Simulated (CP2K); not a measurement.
The system is NiMoIrPdW.

```
Ni Mo Pd Ir W
1.0
     2.74701    0.00000    0.00000
     1.25532    2.44341    0.00000
    -1.84681   -1.12747   10.93218
Ni Mo Pd Ir W
1 1 1 1 1
Direct
  0.49838 0.49838 0.29525
  0.31773 0.31773 0.91207
  0.24733 0.24733 0.49061
  0.74982 0.74982 0.10802
  0.68673 0.68673 0.69406
```

The cell was built by a generator and needn't be a form met in nature.

Program: CP2K 2026.2. Alike in all runs: task band structure; potentials or basis GTH_POTENTIALS Ni GTH-PBE-q18, Pd GTH-PBE-q18, Ir GTH-PBE-q17, W GTH-PBE-q14; POTENTIAL_UZH Mo GTH-PBE-q14; TZVP-MOLOPT-SR-GTH, TZVP-MOLOPT-PBE-GTH basis; spin collinear, ferromagnetic start; cell as given; k mesh 11 × 11 × 3; smearing fermi-dirac 0.05 eV.

Problem. Order these runs on this cell by their pressure, lowest first.
A. level RPBE
B. level PBEsol
C. level LDA

Solution. C (-13.3 GPa), B (-8.6 GPa), A (3.6 GPa).

Caveats: the potentials were made for another functional, which shifts forces and pressure; the basis of atomic orbitals isn't converged, which shifts pressures, moduli and gaps.

Wall times with 5 atoms in the input: PBEsol band structure, 11 min; LDA band structure, 12 min; RPBE band structure, 13 min. They ran on 6 threads of Arm Neoverse V1. Launch command: `OMP_NUM_THREADS=6 cp2k.psmp -i nimoirpdw_bands.inp -o nimoirpdw_bands.out`. This isn't a like-for-like benchmark. The hosts were shared, so the times are rough.
